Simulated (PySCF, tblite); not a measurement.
# H₉HfNO₇Si₂, a small molecule taken as a stand-in for a surface group (hafnium silicate): infrared bands, NMR shifts, core binding energies and electronic excitations, part 2 of 3

tblite 0.8.0 and PySCF 2.14.0. Atoms count from 0, parts from 1.

### 5 X-ray photoelectron lines: SCAN, X2C

What the job is given:

```
{"job": {"kind": "xps", "holes": 4}, "charge": 0, "multiplicity": 1}
O      2.578731    -1.320498     1.442919
Si     2.053257    -0.558687     0.097137
O      0.789205    -1.539572    -0.470886
O      3.311281    -0.582341    -0.940950
O      1.241051     0.767018     0.312624
Hf    -0.609580    -0.007526     0.612045
O     -2.034390    -1.147257     0.110744
O     -0.359219    -0.850937     2.281368
O     -1.729245     1.596261     1.076718
Si    -2.208659     2.058230    -0.353571
N     -1.185458     0.983811    -1.412272
H      3.519300    -1.422899     1.563753
H      0.980842    -2.473252    -0.614233
H      3.291869     0.007620    -1.688043
H     -2.427420    -1.442866     0.940883
H      0.579400    -0.977685     2.453240
H     -1.818648     3.420030    -0.734428
H     -3.607103     1.761233    -0.680122
H     -1.737492     0.268345    -1.882423
H     -0.627723     1.460973    -2.114504
```

Level: delta-SCF UKS SCAN, pcX-2 on the ionised atom, pcseg-1 elsewhere, spin-free X2C.

Output:

```text
ground state, core basis on atom 4 (O), 290 functions
  cycle   1  E = -16246.60153570  |g| = 1.95e+00
  cycle   2  E = -16243.98840827  |g| = 4.11e+00
  cycle   3  E = -16247.19216428  |g| = 6.88e-01
  cycle   4  E = -16247.28452047  |g| = 2.24e-01
  cycle   5  E = -16247.29174970  |g| = 9.54e-02
  cycle   6  E = -16247.29349622  |g| = 3.43e-02
  cycle   7  E = -16247.29367002  |g| = 1.48e-02
  cycle   8  E = -16247.29371337  |g| = 3.42e-03
  cycle   9  E = -16247.29371035  |g| = 1.44e-03
  cycle  10  E = -16247.29371215  |g| = 3.89e-04
  E(ground) = -16247.65821552 Eh
hole in O 1s of atom 4
  cycle   1  E = -16226.71482939  |g| = 2.24e+00
  cycle   2  E = -16226.10567327  |g| = 2.31e+00
  cycle   3  E = -16227.39017037  |g| = 6.63e-01
  cycle   4  E = -16227.38268748  |g| = 6.75e-01
  cycle   5  E = -16227.55288326  |g| = 1.18e-01
  cycle   6  E = -16227.55690661  |g| = 6.20e-02
  cycle   7  E = -16227.55821764  |g| = 1.76e-02
  cycle   8  E = -16227.55831148  |g| = 8.52e-03
  cycle   9  E = -16227.55833370  |g| = 2.84e-03
  cycle  10  E = -16227.55833808  |g| = 1.03e-03
  cycle  11  E = -16227.55834166  |g| = 6.79e-04
  cycle  12  E = -16227.55833908  |g| = 2.02e-04
  E(ion) = -16227.92349504 Eh   <S^2> = 0.7626   hole on atom = 1.000   binding energy = 537.009 eV
ground state, core basis on atom 6 (O), 290 functions
  cycle   1  E = -16247.28646734  |g| = 1.54e-01
  cycle   2  E = -16247.27555174  |g| = 2.69e-01
  cycle   3  E = -16247.28897180  |g| = 4.11e-02
  cycle   4  E = -16247.28921392  |g| = 2.22e-02
  cycle   5  E = -16247.28929634  |g| = 4.39e-03
  cycle   6  E = -16247.28930491  |g| = 1.33e-03
  cycle   7  E = -16247.28930272  |g| = 2.76e-04
  E(ground) = -16247.65447657 Eh
hole in O 1s of atom 6
  cycle   1  E = -16226.72301161  |g| = 2.23e+00
  cycle   2  E = -16225.51320927  |g| = 2.43e+00
  cycle   3  E = -16227.31412366  |g| = 7.68e-01
  cycle   4  E = -16227.43079221  |g| = 5.75e-01
  cycle   5  E = -16227.53783132  |g| = 2.05e-01
  cycle   6  E = -16227.55175956  |g| = 7.83e-02
  cycle   7  E = -16227.55384706  |g| = 2.36e-02
  cycle   8  E = -16227.55402473  |g| = 1.05e-02
  cycle   9  E = -16227.55406120  |g| = 5.60e-03
  cycle  10  E = -16227.55407634  |g| = 1.61e-03
  cycle  11  E = -16227.55407438  |g| = 1.15e-03
  cycle  12  E = -16227.55407618  |g| = 2.12e-04
  E(ion) = -16227.92134783 Eh   <S^2> = 0.7619   hole on atom = 1.000   binding energy = 536.966 eV
ground state, core basis on atom 7 (O), 290 functions
  cycle   1  E = -16247.28769675  |g| = 1.31e-01
  cycle   2  E = -16247.28179420  |g| = 2.01e-01
  cycle   3  E = -16247.28894741  |g| = 4.50e-02
  cycle   4  E = -16247.28926094  |g| = 1.81e-02
  cycle   5  E = -16247.28933222  |g| = 3.42e-03
  cycle   6  E = -16247.28933654  |g| = 7.53e-04
  cycle   7  E = -16247.28933606  |g| = 2.50e-04
  E(ground) = -16247.65409145 Eh
hole in O 1s of atom 7
  cycle   1  E = -16226.71732926  |g| = 2.23e+00
  cycle   2  E = -16225.55501659  |g| = 2.40e+00
  cycle   3  E = -16227.35750744  |g| = 6.74e-01
  cycle   4  E = -16227.40489148  |g| = 6.15e-01
  cycle   5  E = -16227.53982354  |g| = 1.67e-01
  cycle   6  E = -16227.54841673  |g| = 7.82e-02
  cycle   7  E = -16227.55049928  |g| = 2.90e-02
  cycle   8  E = -16227.55080241  |g| = 1.01e-02
  cycle   9  E = -16227.55084103  |g| = 4.97e-03
  cycle  10  E = -16227.55085549  |g| = 1.37e-03
  cycle  11  E = -16227.55085408  |g| = 1.12e-03
  cycle  12  E = -16227.55085268  |g| = 3.58e-04
  E(ion) = -16227.91871369 Eh   <S^2> = 0.7620   hole on atom = 1.000   binding energy = 537.027 eV
ground state, core basis on atom 8 (O), 290 functions
  cycle   1  E = -16247.29099025  |g| = 1.47e-01
  cycle   2  E = -16247.28092824  |g| = 2.57e-01
  cycle   3  E = -16247.29317256  |g| = 4.08e-02
  cycle   4  E = -16247.29341353  |g| = 1.95e-02
  cycle   5  E = -16247.29347462  |g| = 4.19e-03
  cycle   6  E = -16247.29348587  |g| = 6.29e-04
  cycle   7  E = -16247.29348043  |g| = 2.26e-04
  E(ground) = -16247.65807423 Eh
hole in O 1s of atom 8
  cycle   1  E = -16226.72385199  |g| = 2.24e+00
  cycle   2  E = -16226.22940172  |g| = 2.24e+00
  cycle   3  E = -16227.47748308  |g| = 5.13e-01
  cycle   4  E = -16227.42115866  |g| = 6.17e-01
  cycle   5  E = -16227.56750344  |g| = 9.90e-02
  cycle   6  E = -16227.57026342  |g| = 5.74e-02
  cycle   7  E = -16227.57147922  |g| = 1.76e-02
  cycle   8  E = -16227.57158185  |g| = 6.53e-03
  cycle   9  E = -16227.57159601  |g| = 2.76e-03
  cycle  10  E = -16227.57159955  |g| = 8.30e-04
  cycle  11  E = -16227.57159707  |g| = 5.61e-04
  cycle  12  E = -16227.57159635  |g| = 1.58e-04
  E(ion) = -16227.93751992 Eh   <S^2> = 0.7625   hole on atom = 1.000   binding energy = 536.624 eV
```

Run time: 2.9 min. Hardware: 1 thread of Intel Xeon Platinum 8259CL at 2.50GHz, shared host; peak memory 0.98 GiB.

Atoms past Kr, which the light-atom basis doesn't hold, take an all-electron relativistic set.

Binding energies by hole, beside the orbital energy of the ground state; the difference holds orbital relaxation and, for a density functional, its self-interaction error:

```
     hole  stands for              environment  ΔSCF (eV)  −ε (eV)   ⟨S²⟩
O1s on O4          O4  oxygen bonded to Hf, Si     537.01    515.9  0.763
O1s on O6          O6   oxygen bonded to Hf, H     536.97    515.6  0.762
O1s on O7          O7   oxygen bonded to Hf, H     537.03    515.8  0.762
O1s on O8          O8  oxygen bonded to Hf, Si     536.62    515.7  0.763
```

### 6 Excited states and response: B3LYP/def2-SVP

Same as in step 5 but for these lines:

```diff
@@ -1,2 +1,2 @@
-{"job": {"kind": "xps", "holes": 4}, "charge": 0, "multiplicity": 1}
+{"job": {"kind": "uv", "xc": "B3LYP", "basis": "def2-SVP", "nstates": 6, "ntriplets": 2, "ip": false}, "charge": 0, "multiplicity": 1}
 O      2.578731    -1.320498     1.442919
```

Method: TDDFT B3LYP/def2-SVP, vertical, gas phase, core orbitals frozen in the response.

Output:

```text
coarse grid: 85296 points
cycle   1  E = -1212.8563954246  dE = -1.069e+01  |g| = 1.978e+00  |ddm| = 8.575e+00
cycle   2  E = -1211.4552753437  dE =  1.401e+00  |g| = 3.280e+00  |ddm| = 5.688e+00
cycle   3  E = -1213.5992931627  dE = -2.144e+00  |g| = 5.099e-01  |ddm| = 4.313e+00
cycle   4  E = -1213.6422986490  dE = -4.301e-02  |g| = 2.084e-01  |ddm| = 5.375e-01
cycle   5  E = -1213.6500116686  dE = -7.713e-03  |g| = 5.453e-02  |ddm| = 1.761e-01
cycle   6  E = -1213.6505794229  dE = -5.678e-04  |g| = 1.675e-02  |ddm| = 5.619e-02
cycle   7  E = -1213.6506311812  dE = -5.176e-05  |g| = 4.235e-03  |ddm| = 1.537e-02
cycle   8  E = -1213.6506346492  dE = -3.468e-06  |g| = 1.206e-03  |ddm| = 4.668e-03
final grid: 177024 points
cycle   9  E = -1213.6506339748  dE = -1.213e-07  |g| = 1.987e-03  |ddm| = 5.034e-03
cycle  10  E = -1213.6506325034  dE =  1.471e-06  |g| = 3.391e-03  |ddm| = 4.206e-03
cycle  11  E = -1213.6506347450  dE = -2.242e-06  |g| = 3.335e-04  |ddm| = 2.677e-03
cycle  12  E = -1213.6506347673  dE = -2.229e-08  |g| = 4.875e-05  |ddm| = 2.913e-04
cycle  13  E = -1213.6506347678  dE = -4.666e-10  |g| = 1.278e-05  |ddm| = 5.507e-05
converged SCF energy = -1213.6506347678

Static polarisability (au): isotropic 93.777, principal 77.819 92.006 111.507

Singlet excitations
state   eV       nm        f      main configurations
  1   6.7976    182.4   0.00242   H->L 0.90
  2   6.9456    178.5   0.03077   H-1->L 0.92
  3   7.0771    175.2   0.02785   H-2->L 0.93
  4   7.1975    172.3   0.00387   H-3->L 0.78, H->L+1 0.14
  5   7.2345    171.4   0.00065   H->L+1 0.44, H->L+2 0.33, H-3->L 0.12
  6   7.3666    168.3   0.00453   H-1->L+1 0.53, H-1->L+2 0.30

Triplet excitations (Tamm-Dancoff, eV): 6.7116 6.8211
```

Wall time 1.8 min (1 thread of Intel Xeon Platinum 8259CL at 2.50GHz, shared host); peak memory 1.2 GiB.

The orbitals next to the gap, with their largest atomic shares:

```
orbital     eV                         atoms
 HOMO−3  -8.13     O7 40 %, O8 20 %, Hf5 8 %
 HOMO−2  -8.05    O6 39 %, N10 16 %, O4 13 %
 HOMO−1  -7.92    O7 28 %, N10 21 %, O6 18 %
   HOMO  -7.73     O6 43 %, O8 28 %, O7 10 %
   LUMO  -0.16  Hf5 34 %, H12 13 %, H13 12 %
 LUMO+1   0.54  Hf5 42 %, Si9 14 %, H19 12 %
 LUMO+2   0.77            Hf5 55 %, Si9 20 %
```

With each of the 6 states as a Gaussian band of 0.4 eV half-width at 1/e, the curve within the window shown has maxima at 177 nm (ε 2,600) L/(mol cm). Beyond the last state computed it falls off for lack of states. The curve at chosen wavelengths:

```json
{"nm": "162", "ε (L/mol/cm)": "330"}
{"nm": "164", "ε (L/mol/cm)": "570"}
{"nm": "165", "ε (L/mol/cm)": "724"}
{"nm": "167", "ε (L/mol/cm)": "1094"}
{"nm": "168", "ε (L/mol/cm)": "1303"}
{"nm": "170", "ε (L/mol/cm)": "1740"}
{"nm": "171", "ε (L/mol/cm)": "1951"}
{"nm": "173", "ε (L/mol/cm)": "2314"}
{"nm": "174", "ε (L/mol/cm)": "2451"}
{"nm": "176", "ε (L/mol/cm)": "2604"}
{"nm": "177", "ε (L/mol/cm)": "2614"}
{"nm": "179", "ε (L/mol/cm)": "2506"}
{"nm": "180", "ε (L/mol/cm)": "2395"}
{"nm": "182", "ε (L/mol/cm)": "2087"}
{"nm": "183", "ε (L/mol/cm)": "1906"}
{"nm": "185", "ε (L/mol/cm)": "1523"}
{"nm": "186", "ε (L/mol/cm)": "1334"}
{"nm": "188", "ε (L/mol/cm)": "985"}
{"nm": "189", "ε (L/mol/cm)": "830"}
{"nm": "191", "ε (L/mol/cm)": "570"}
{"nm": "192", "ε (L/mol/cm)": "465"}
{"nm": "194", "ε (L/mol/cm)": "299"}
{"nm": "195", "ε (L/mol/cm)": "236"}
{"nm": "197", "ε (L/mol/cm)": "143"}
{"nm": "198", "ε (L/mol/cm)": "110"}
{"nm": "200", "ε (L/mol/cm)": "63"}
```

Further results of this job:

```csv
property,computed
dipole moment (D),5.70
polarisability (Å³),13.90
HOMO–LUMO gap (eV),7.56
−ε(HOMO) (eV),7.73
```

### 7 NMR shieldings: WP04/def2-SVP+pcSseg-1

Same as in step 6 but for these lines:

```diff
@@ -1,2 +1,2 @@
-{"job": {"kind": "uv", "xc": "B3LYP", "basis": "def2-SVP", "nstates": 6, "ntriplets": 2, "ip": false}, "charge": 0, "multiplicity": 1}
+{"job": {"kind": "nmr", "xc": "WP04", "basis": {"default": "pcSseg-1", "Hf": "def2-SVP"}, "pop": true, "grid": 4, "scf": {"aux": "def2-universal-jkfit"}}, "charge": 0, "multiplicity": 1}
 O      2.578731    -1.320498     1.442919
```

Method: GIAO WP04/pcSseg-1 Hf:def2-SVP NMR shielding, scalar relativity only through core potentials, gas phase.

Output:

```text
final grid: 459360 points
cycle   1  E = -1231.8258020249  dE = -1.050e+01  |g| = 2.709e+00  |ddm| = 8.411e+00
cycle   2  E = -1228.7502119441  dE =  3.076e+00  |g| = 4.650e+00  |ddm| = 6.748e+00
cycle   3  E = -1233.0018210573  dE = -4.252e+00  |g| = 7.876e-01  |ddm| = 5.846e+00
cycle   4  E = -1233.0911486834  dE = -8.933e-02  |g| = 4.057e-01  |ddm| = 7.440e-01
cycle   5  E = -1233.1187782021  dE = -2.763e-02  |g| = 8.192e-02  |ddm| = 2.742e-01
cycle   6  E = -1233.1197848041  dE = -1.007e-03  |g| = 4.200e-02  |ddm| = 8.047e-02
cycle   7  E = -1233.1200888997  dE = -3.041e-04  |g| = 8.299e-03  |ddm| = 2.957e-02
cycle   8  E = -1233.1201004048  dE = -1.151e-05  |g| = 2.809e-03  |ddm| = 7.183e-03
cycle   9  E = -1233.1201017055  dE = -1.301e-06  |g| = 9.119e-04  |ddm| = 2.157e-03
cycle  10  E = -1233.1201018511  dE = -1.456e-07  |g| = 3.130e-04  |ddm| = 8.269e-04
cycle  11  E = -1233.1201018635  dE = -1.244e-08  |g| = 1.728e-04  |ddm| = 2.763e-04
cycle  12  E = -1233.1201018690  dE = -5.482e-09  |g| = 2.092e-05  |ddm| = 1.204e-04
cycle  13  E = -1233.1201018690  dE = -3.502e-11  |g| = 1.744e-05  |ddm| = 2.708e-05
converged SCF energy = -1233.1201018690

GIAO shielding tensors (ppm)
atom      isotropic    diamagn.    paramagn.     s11        s22        s33       span
  0 O      286.637     392.182    -105.545    256.065    271.175    332.671     76.606
  1 Si     424.714     885.651    -460.937    373.505    426.976    473.662    100.158
  2 O      256.920     403.892    -146.971    236.836    249.927    283.999     47.163
  3 O      280.223     389.602    -109.379    258.130    260.114    322.427     64.297
  4 O      134.161     406.171    -272.010     73.053    106.981    222.449    149.396
  5 Hf         nan         nan         nan        nan        nan        nan        nan
  6 O       95.775     397.881    -302.106    -84.411     95.412    276.325    360.736
  7 O       68.637     399.095    -330.458   -175.957     80.327    301.540    477.497
  8 O      126.919     401.455    -274.537      1.022    106.252    273.483    272.461
  9 Si     394.875     882.306    -487.431    344.872    399.097    440.655     95.783
 10 N      219.040     330.518    -111.477    208.569    213.641    234.912     26.343
 11 H       29.526      28.941       0.585     21.069     23.723     43.786     22.717
 12 H       28.648      32.625      -3.977     21.221     23.655     41.067     19.846
 13 H       29.747      33.260      -3.513     21.640     24.580     43.021     21.381
 14 H       26.896      33.046      -6.150     24.020     25.254     31.414      7.394
 15 H       25.651      33.474      -7.823     20.510     26.530     29.912      9.402
 16 H       27.672      29.472      -1.801     24.484     25.258     33.273      8.789
 17 H       27.477      28.650      -1.172     24.359     25.127     32.946      8.588
 18 H       29.906      34.398      -4.492     25.215     26.564     37.940     12.726
 19 H       30.809      35.005      -4.196     25.921     26.780     39.726     13.804
```

Run time: 3.3 min. Hardware: 1 thread of Intel Xeon Platinum 8259CL at 2.50GHz, shared host; peak memory 1.4 GiB.

In short: δ O7 250.7, O6 223.5, O8 192.4, O4 185.1, H15 6.35, H14 5.10 ppm.

### 8 NMR shieldings: PBE0/def2-SVP+IGLO-II

Same as in step 7 but for these lines:

```diff
@@ -1,2 +1,2 @@
-{"job": {"kind": "nmr", "xc": "WP04", "basis": {"default": "pcSseg-1", "Hf": "def2-SVP"}, "pop": true, "grid": 4, "scf": {"aux": "def2-universal-jkfit"}}, "charge": 0, "multiplicity": 1}
+{"job": {"kind": "nmr", "xc": "PBE0", "basis": {"default": "IGLO-II", "Hf": "def2-SVP"}, "pop": true, "scf": {"level_shift": 0.3}}, "charge": 0, "multiplicity": 1}
 O      2.578731    -1.320498     1.442919
```

With the program's defaults for keys left out, this is: GIAO PBE0/IGLO-II Hf:def2-SVP NMR shielding, scalar relativity only through core potentials, gas phase.

Output:

```text
final grid: 177024 points
cycle   1  E = -1212.8505989046  dE = -1.081e+01  |g| = 1.872e+00  |ddm| = 7.931e+00
cycle   2  E = -1213.1167998607  dE = -2.662e-01  |g| = 1.665e+00  |ddm| = 1.920e+00
cycle   3  E = -1213.5119986358  dE = -3.952e-01  |g| = 3.471e-01  |ddm| = 5.882e-01
cycle   4  E = -1213.5359992146  dE = -2.400e-02  |g| = 7.930e-02  |ddm| = 2.419e-01
cycle   5  E = -1213.5374957053  dE = -1.496e-03  |g| = 2.720e-02  |ddm| = 8.320e-02
cycle   6  E = -1213.5376537957  dE = -1.581e-04  |g| = 1.185e-02  |ddm| = 2.774e-02
cycle   7  E = -1213.5376893438  dE = -3.555e-05  |g| = 3.499e-03  |ddm| = 1.140e-02
cycle   8  E = -1213.5376945232  dE = -5.179e-06  |g| = 1.583e-03  |ddm| = 5.059e-03
cycle   9  E = -1213.5376957469  dE = -1.224e-06  |g| = 5.474e-04  |ddm| = 2.413e-03
cycle  10  E = -1213.5376960042  dE = -2.574e-07  |g| = 2.522e-04  |ddm| = 1.192e-03
cycle  11  E = -1213.5376960623  dE = -5.803e-08  |g| = 1.311e-04  |ddm| = 5.861e-04
cycle  12  E = -1213.5376960764  dE = -1.409e-08  |g| = 5.736e-05  |ddm| = 2.968e-04
cycle  13  E = -1213.5376960795  dE = -3.168e-09  |g| = 2.697e-05  |ddm| = 1.439e-04
cycle  14  E = -1213.5376960803  dE = -7.203e-10  |g| = 1.531e-05  |ddm| = 7.127e-05
level shift removed, Fock matrix diagonalised once more
converged SCF energy = -1213.5376960803

GIAO shielding tensors (ppm)
atom      isotropic    diamagn.    paramagn.     s11        s22        s33       span
  0 O      289.032     388.178     -99.147    262.843    269.913    334.339     71.495
  1 Si     422.996     885.154    -462.158    369.875    427.589    471.525    101.650
  2 O      256.529     395.507    -138.977    239.377    249.788    280.422     41.045
  3 O      284.300     391.141    -106.841    258.368    268.832    325.699     67.331
  4 O      130.688     402.624    -271.936     73.100    106.237    212.727    139.627
  5 Hf         nan         nan         nan        nan        nan        nan        nan
  6 O      116.932     395.753    -278.821    -49.142    117.036    282.901    332.043
  7 O       85.175     396.667    -311.492   -148.439     98.059    305.906    454.345
  8 O      132.942     399.076    -266.134      8.347    118.666    271.812    263.465
  9 Si     399.828     882.106    -482.278    345.499    402.757    451.227    105.728
 10 N      227.968     321.036     -93.068    209.718    226.007    248.178     38.460
 11 H       30.064      28.740       1.324     21.804     24.528     43.860     22.055
 12 H       29.086      32.054      -2.968     21.882     24.454     40.921     19.040
 13 H       30.302      32.718      -2.416     22.391     25.359     43.157     20.766
 14 H       27.771      32.800      -5.029     24.728     25.984     32.602      7.874
 15 H       26.504      32.659      -6.155     21.190     27.481     30.841      9.651
 16 H       26.636      29.316      -2.681     23.601     24.228     32.078      8.477
 17 H       26.433      28.693      -2.260     23.477     24.085     31.737      8.260
 18 H       30.079      33.382      -3.303     25.382     26.834     38.021     12.640
 19 H       30.914      33.866      -2.952     25.709     27.036     39.998     14.289
```

Run time: 2.6 min. Hardware: 1 thread of Intel Xeon Platinum 8259CL at 2.50GHz, shared host; peak memory 1.9 GiB.

In short: δ O7 250.9, O6 219.2, O4 205.4, O8 203.2, H17 5.67, H15 5.60 ppm.

[end of part 2 of 3]
